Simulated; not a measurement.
# NbNO: a N atom hops into a vacancy

Aim: the barrier for N17 to jump 2.57 Å into the empty N site beside it, in a 2×1×1 supercell of NbNO with one N atom removed. The band relaxes its own ends first.

All numbers below are computed with an electronic-structure code (DFT PBEsol, plane waves, PAW, scalar-relativistic, no spin polarisation).

**1. The structure to begin with**

The cell holds 23 atoms (N7Nb8O8): a = 10.090 Å, b = 5.109 Å, c = 5.271 Å, α = 90.00°, β = 100.23°, γ = 90.00°.

The empty site lies at (7.36, 6.34, 2.73) Å, and N17 starts at (6.78, 3.85, 2.49) Å. All atoms were shaken by about 0.02 Å to break the symmetry.

Its coordinates follow in the input file.

**2. The band**

crystal.atoms is the first end and neb.final_atoms the second, which differs in N17 alone.

Input file input.yaml:

```yaml
crystal:
  lattice:
    - [10.090172, 0.0, 0.0]
    - [0.0, 5.109038, 0.0]
    - [-0.936214, 0.0, 5.187658]
  atoms:
    - { symbol: O, position: [0.03525411, 0.33043265, 0.35181777] }
    - { symbol: O, position: [0.4663793, 0.82550859, 0.14162413] }
    - { symbol: O, position: [0.46650149, 0.67357471, 0.64843489] }
    - { symbol: O, position: [0.03060955, 0.17885227, 0.84664857] }
    - { symbol: "N", position: [0.21849375, 0.74699626, 0.48074302] }
    - { symbol: "N", position: [0.28125296, 0.24761607, 0.02538518] }
    - { symbol: "N", position: [0.27949234, 0.24163152, 0.5164226] }
    - { symbol: "N", position: [0.22017218, 0.74187337, 0.97383926] }
    - { symbol: Nb, position: [0.1465178, 0.04454397, 0.21103148] }
    - { symbol: Nb, position: [0.3535593, 0.54259673, 0.28571064] }
    - { symbol: Nb, position: [0.35659103, 0.95127928, 0.78879897] }
    - { symbol: Nb, position: [0.14562569, 0.45571134, 0.70996973] }
    - { symbol: O, position: [0.53695244, 0.32386749, 0.35124845] }
    - { symbol: O, position: [0.96892088, 0.83003715, 0.15168544] }
    - { symbol: O, position: [0.96704059, 0.68014405, 0.66004249] }
    - { symbol: O, position: [0.53057115, 0.17451809, 0.84558422] }
    - { symbol: "N", position: [0.71675452, 0.75342452, 0.48029616] }
    - { symbol: "N", position: [0.77872729, 0.25840771, 0.01509464] }
    - { symbol: "N", position: [0.72393797, 0.74777619, 0.97596151] }
    - { symbol: Nb, position: [0.64658034, 0.04774254, 0.21526728] }
    - { symbol: Nb, position: [0.85187943, 0.55294143, 0.28963981] }
    - { symbol: Nb, position: [0.85346858, 0.95948625, 0.78899246] }
    - { symbol: Nb, position: [0.64692057, 0.44939, 0.71857472] }
kpoints:
  mp_grid: { grid: [2, 3, 3] }
magnetization:
  spin_polarized: false
scf:
  occupations: { method: fermi_dirac, width: 0.1 }
hamiltonian:
  pseudopotentials: { kind: paw }
  xc: pbesol
basis:
  ecutwfc: 420
neb:
  images: 3
  relax_end_points: true
  climbing: true
  f_tol: 0.05
  max_iterations: 40
  order_check: false
  final_atoms:
    - { symbol: O, position: [0.03525411, 0.33043265, 0.35181777] }
    - { symbol: O, position: [0.4663793, 0.82550859, 0.14162413] }
    - { symbol: O, position: [0.46650149, 0.67357471, 0.64843489] }
    - { symbol: O, position: [0.03060955, 0.17885227, 0.84664857] }
    - { symbol: "N", position: [0.21849375, 0.74699626, 0.48074302] }
    - { symbol: "N", position: [0.28125296, 0.24761607, 0.02538518] }
    - { symbol: "N", position: [0.27949234, 0.24163152, 0.5164226] }
    - { symbol: "N", position: [0.22017218, 0.74187337, 0.97383926] }
    - { symbol: Nb, position: [0.1465178, 0.04454397, 0.21103148] }
    - { symbol: Nb, position: [0.3535593, 0.54259673, 0.28571064] }
    - { symbol: Nb, position: [0.35659103, 0.95127928, 0.78879897] }
    - { symbol: Nb, position: [0.14562569, 0.45571134, 0.70996973] }
    - { symbol: O, position: [0.53695244, 0.32386749, 0.35124845] }
    - { symbol: O, position: [0.96892088, 0.83003715, 0.15168544] }
    - { symbol: O, position: [0.96704059, 0.68014405, 0.66004249] }
    - { symbol: O, position: [0.53057115, 0.17451809, 0.84558422] }
    - { symbol: "N", position: [0.77848036, 1.24132997, 0.52578581] }
    - { symbol: "N", position: [0.77872729, 0.25840771, 0.01509464] }
    - { symbol: "N", position: [0.72393797, 0.74777619, 0.97596151] }
    - { symbol: Nb, position: [0.64658034, 0.04774254, 0.21526728] }
    - { symbol: Nb, position: [0.85187943, 0.55294143, 0.28963981] }
    - { symbol: Nb, position: [0.85346858, 0.95948625, 0.78899246] }
    - { symbol: Nb, position: [0.64692057, 0.44939, 0.71857472] }
```

Run with:

```bash
dft run input.yaml --threads 4 --pin off --max-ram 8192MiB --backend cpu --events-out ev --progress --plain --runs-dir out
```

The program printed (excerpt; [...] marks lines left out):

```text
Warning: neb: disabling space-group detection — the band's intermediate images generally break the endpoint symmetry, so no spatial operation reduces the k-mesh or symmetrises the density, except that a semilocal band can use its path's symmetry ahead of convergence; time reversal is [...]
Warning: RAYON_NUM_THREADS=4 ignored (pool sized by the plan → 4); use --threads N
[...]
Pseudopotentials: kind: paw
Pseudopotential: O, paw, valence charge 6, recommended cutoff 420 eV (normal), O.paw
Pseudopotential: N, paw, valence charge 5, recommended cutoff 420 eV (normal), N.paw
Pseudopotential: Nb, paw, valence charge 13, recommended cutoff 420 eV (normal), Nb.paw
Functional definition: PBEsol
[...]
parallel-image band execution: 3 concurrent image workers
NEB image 0
Crystal: 23 atoms, lattice volume = 267.429 Å³
Basis set: ecut = 420 eV, 5245 PW (Γ), exchange–correlation on 144×72×72 points (8 copies of the dense FFT grid, shifted against one another)
Bands: 117, of which v1, the nominal top of the filled ones, is band 94 counted from 1 (93 counted from 0)
Symmetry: 1 space group operations
k-points: 10 of 18 (time reversal used)
[...]
SCF iter   1: F=—  HF=-43120.760668 eV  |F-HF|=—  |Δ(HF+E_count)|=         —  Δρ=2.00e-2  dr2=1.01e0  ethr=1.77e-3  ⟨swp⟩=6.0  Hψ=4498  notcnv=0
[...]
NSCF: frozen V_eff on 10 k-points
NEB image 4
[...]
NSCF: frozen V_eff on 10 k-points
NEB end point (image 0): max|allowed force component| = 1.184e0 eV/Å (the criterion of neb.relax_end_points is 1.000e-2)
NEB end point (image 4): max|allowed force component| = 1.236e0 eV/Å (the criterion of neb.relax_end_points is 1.000e-2)
NEB image 0, for its relaxation
[...]
NEB image 0, for its relaxation
[...]
NEB image 0, for its relaxation
[...]
NEB image 0, for its relaxation
[...]
SCF iter   9: F=—  HF=-43121.046550 eV  |F-HF|=—  |Δ(HF+E_count)|=   1.38e-8  Δρ=5.97e-6  dr2=1.05e-7  ethr=5.35e-11  ⟨swp⟩=4.0  Hψ=3580  notcnv=0
```

**3. More of the same log**

Output, continued (excerpt; [...] marks lines left out):

```text
SCF iter  10: F=-43121.046550 eV  HF=-43121.046550 eV  |F-HF|=1.57e-8  |Δ(HF+E_count)|=  5.02e-10  Δρ=2.71e-6  dr2=2.17e-8  ethr=5.35e-11  ⟨swp⟩=3.2  Hψ=3019  notcnv=0
[...]
NEB image 0, for its relaxation
[...]
NEB image 0, for its relaxation
[...]
NEB image 0, for its relaxation
[...]
NEB image 0, for its relaxation
[...]
NEB image 0, for its relaxation
[...]
NEB image 0
[...]
NSCF: frozen V_eff on 10 k-points
NEB end point (image 0): relaxed in 68 SCF iterations, 0.561960 eV lower, largest move of an atom 0.187 Å; not tested for a saddle point
NEB image 4, for its relaxation
[...]
NEB image 4, for its relaxation
[...]
NEB image 4, for its relaxation
[...]
NEB image 4, for its relaxation
[...]
NEB image 4, for its relaxation
[...]
NEB image 4, for its relaxation
[...]
SCF iter   7: F=—  HF=-43121.140976 eV  |F-HF|=—  |Δ(HF+E_count)|=   1.52e-7  Δρ=8.05e-6  dr2=1.93e-7  ethr=9.40e-10  ⟨swp⟩=2.0  Hψ=1708  notcnv=0  defer=9
```

**4. The log goes on**

The log, continued (excerpt; [...] marks lines left out):

```text
SCF iter   8: F=-43121.140976 eV  HF=-43121.140976 eV  |F-HF|=1.31e-8  |Δ(HF+E_count)|=   1.93e-8  Δρ=2.98e-6  dr2=2.12e-8  ethr=5.35e-11  ⟨swp⟩=4.0  Hψ=3426  notcnv=0
[...]
NEB image 4, for its relaxation
[...]
NEB image 4, for its relaxation
[...]
NEB image 4, for its relaxation
[...]
NEB image 4
[...]
NSCF: frozen V_eff on 10 k-points
NEB end point (image 4): relaxed in 64 SCF iterations, 0.552941 eV lower, largest move of an atom 0.127 Å; not tested for a saddle point
NEB image 1
[...]
NEB image 2
[...]
NEB image 3
[...]
SCF iter  10: F=-43119.752477 eV  HF=-43119.752477 eV  |F-HF|=8.86e-9  |Δ(HF+E_count)|=   1.60e-8  Δρ=2.22e-6  dr2=1.44e-8  ethr=5.35e-11  ⟨swp⟩=4.0  Hψ=3375  notcnv=0
[...]
NEB iter   1: max|band force component| = 7.726e0 eV/Å  barrier→ = 3.1255 eV  barrier← = 3.1255 eV  Δτ_max = 0.1639 Å  (58 SCF iters)
[...]
    - { symbol: O, position: [0.545322164731839, 0.3569606756215241, 0.3487199079616465] }
    - { symbol: O, position: [0.97907026921585, 0.8171791892689466, 0.16715715013010873] }
    - { symbol: O, position: [0.9549442342716568, 0.6432344702211471, 0.6508931570781211] }
    - { symbol: O, position: [0.5211964143522839, 0.18301772038381567, 0.8324555297182519] }
    - { symbol: N, position: [0.7501352985245716, 1.0001085048500267, 0.4998042920845725] }
    - { symbol: N, position: [0.7756837137618561, 0.2632484766644404, 0.014731498339394047] }
    - { symbol: N, position: [0.7245818903215886, 0.7369537317021961, 0.9848819865089057] }
    - { symbol: Nb, position: [0.6376331467648269, 0.023134497357375845, 0.17090737984562007] }
    - { symbol: Nb, position: [0.8713023066655925, 0.5533193100588792, 0.28049999604856307] }
    - { symbol: Nb, position: [0.8626306292766777, 0.9770700329446035, 0.8287071407620287] }
    - { symbol: Nb, position: [0.628964459062072, 0.44688145139198987, 0.7191162025268039] }
```

It took 18 min on 4 threads of Arm Neoverse N1, shared host; peak memory 1.9 GiB.

**5. The band, image by image**

Images 0 and 4 are the ends. Energies count from image 0; the path length is the program's own measure over all atoms.

| image | path (Å) | energy (eV) | N17 x y z (Å) | band force (eV/Å) |
| --- | --- | --- | --- | --- |
| 0 | 0.000 | 0.0000 | 6.94 3.94 2.47 | - |
| 1 | 0.669 | 0.6693 | 7.10 4.48 2.51 | 0.020 |
| 2* | 1.339 | 1.2282 | 7.10 5.11 2.59 | 0.022 |
| 3 | 2.008 | 0.6701 | 7.10 5.73 2.67 | 0.020 |
| 4 | 2.677 | 0.0000 | 7.26 6.28 2.71 | - |

The star marks the climbing image.

image, energy (eV) and a bar:
```
        0      0.000 
        1      0.669 ################
        2      1.228 ##############################
        3      0.670 ################
        4      0.000
```

How the highest energy settled:

```csv
iteration,highest image above image 0 (eV),largest band force (eV/Å)
1,3.1255,7.726
2,1.5849,1.621
3,1.3925,0.601
4,1.3113,0.293
5,1.2812,0.217
6,1.2571,0.187
7,1.2430,0.167
8,1.2346,0.088
9,1.2309,0.059
10,1.2292,0.053
11,1.2282,0.022
```

Positions of all images (Å):

```xyz
23
Lattice="10.090 0.000 0.000 0.000 5.109 0.000 -0.936 0.000 5.188" Properties=species:S:1:pos:R:3 pbc="T T T" image=0 dE=0.0000
O    -0.052    1.626    1.828
O     4.602    4.194    0.758
O     4.120    3.462    3.347
O    -0.519    0.912    4.413
N     1.795    3.854    2.447
N     2.778    1.301    0.129
N     2.299    1.257    2.713
N     1.339    3.804    5.049
Nb    1.296    0.271    1.130
Nb    3.288    2.813    1.449
Nb    2.816    4.849    4.030
Nb    0.798    2.295    3.731
O     5.130    1.668    1.848
O     9.674    4.191    0.754
O     9.156    3.410    3.352
O     4.527    0.911    4.399
N     6.944    3.942    2.472
N     7.785    1.310    0.165
N     6.374    3.812    5.052
Nb    6.286    0.211    1.119
Nb    8.417    2.880    1.437
Nb    7.852    4.827    4.122
Nb    5.788    2.274    3.772
23
Lattice="10.090 0.000 0.000 0.000 5.109 0.000 -0.936 0.000 5.188" Properties=species:S:1:pos:R:3 pbc="T T T" image=1 dE=0.6693
O    -0.068    1.612    1.807
O     4.577    4.244    0.745
O     4.131    3.499    3.351
O    -0.474    0.846    4.428
N     1.759    3.833    2.489
N     2.817    1.299    0.096
N     2.329    1.253    2.677
N     1.297    3.789    5.085
Nb    1.343    0.233    1.135
Nb    3.279    2.778    1.453
Nb    2.762    4.861    4.038
Nb    0.811    2.321    3.716
O     5.160    1.772    1.799
O     9.695    4.182    0.827
O     9.099    3.290    3.405
O     4.512    0.924    4.304
N     7.102    4.484    2.511
N     7.803    1.338    0.113
N     6.363    3.788    5.093
Nb    6.287    0.224    1.001
Nb    8.451    2.878    1.490
Nb    7.894    4.943    4.252
Nb    5.711    2.307    3.764
23
Lattice="10.090 0.000 0.000 0.000 5.109 0.000 -0.936 0.000 5.188" Properties=species:S:1:pos:R:3 pbc="T T T" image=2 dE=1.2282
O    -0.044    1.602    1.797
O     4.568    4.251    0.751
O     4.156    3.509    3.389
O    -0.456    0.859    4.435
N     1.756    3.838    2.509
N     2.833    1.311    0.093
N     2.356    1.272    2.677
N     1.279    3.799    5.093
Nb    1.373    0.227    1.142
Nb    3.284    2.770    1.466
Nb    2.739    4.883    4.043
Nb    0.828    2.340    3.720
O     5.176    1.824    1.809
O     9.722    4.175    0.867
O     9.026    3.286    3.377
O     4.480    0.935    4.318
N     7.101    5.110    2.593
N     7.813    1.345    0.076
N     6.389    3.765    5.109
Nb    6.274    0.118    0.887
Nb    8.529    2.827    1.455
Nb    7.928    4.992    4.299
Nb    5.673    2.283    3.731
23
Lattice="10.090 0.000 0.000 0.000 5.109 0.000 -0.936 0.000 5.188" Properties=species:S:1:pos:R:3 pbc="T T T" image=3 dE=0.6701
O    -0.019    1.611    1.834
O     4.586    4.264    0.758
O     4.180    3.498    3.379
O    -0.465    0.866    4.441
N     1.783    3.857    2.509
N     2.815    1.322    0.101
N     2.353    1.277    2.696
N     1.295    3.811    5.090
Nb    1.350    0.249    1.147
Nb    3.301    2.789    1.470
Nb    2.769    4.877    4.051
Nb    0.833    2.332    3.733
O     5.103    1.820    1.781
O     9.690    4.186    0.882
O     9.042    3.338    3.387
O     4.507    0.928    4.358
N     7.100    5.735    2.675
N     7.839    1.322    0.093
N     6.399    3.772    5.072
Nb    6.308    0.167    0.933
Nb    8.491    2.804    1.422
Nb    7.915    4.886    4.185
Nb    5.751    2.232    3.696
23
Lattice="10.090 0.000 0.000 0.000 5.109 0.000 -0.936 0.000 5.188" Properties=species:S:1:pos:R:3 pbc="T T T" image=4 dE=0.0000
O    -0.008    1.648    1.839
O     4.630    4.199    0.772
O     4.163    3.484    3.357
O    -0.490    0.916    4.428
N     1.813    3.853    2.472
N     2.773    1.306    0.137
N     2.317    1.256    2.739
N     1.334    3.809    5.057
Nb    1.296    0.261    1.156
Nb    3.314    2.815    1.454
Nb    2.816    4.839    4.055
Nb    0.824    2.298    3.737
O     5.045    1.700    1.833
O     9.676    4.199    0.787
O     9.073    3.442    3.338
O     4.528    0.919    4.431
N     7.258    6.276    2.714
N     7.829    1.298    0.134
N     6.417    3.800    5.021
Nb    6.350    0.284    1.063
Nb    8.414    2.836    1.414
Nb    7.916    4.899    4.067
Nb    5.785    2.231    3.748
```

**6. Summary of results**

```
                    quantity                                                                   value
      relaxation of the ends  0.562 eV lower, moves up to 0.19 Å; 0.553 eV lower, moves up to 0.13 Å
            barrier forwards                                                                 1.23 eV
           barrier backwards                                                                 1.23 eV
second end relative to first                                                                0.000 eV
               highest image                                                   2 of 0 to 4, climbing
             band iterations                                                                      11
```

The barrier from the first end is 1.23 eV, 48 times kT at 300 K; with a typical attempt rate of 10^13 per second that is roughly 10^-8 events a second. The ends differ by 1 meV at most. The input switches the test of curvatures off, so the top was not shown to be a first-order saddle. In 23 atoms the vacancy feels its images, and neither cell size nor mesh was tested.
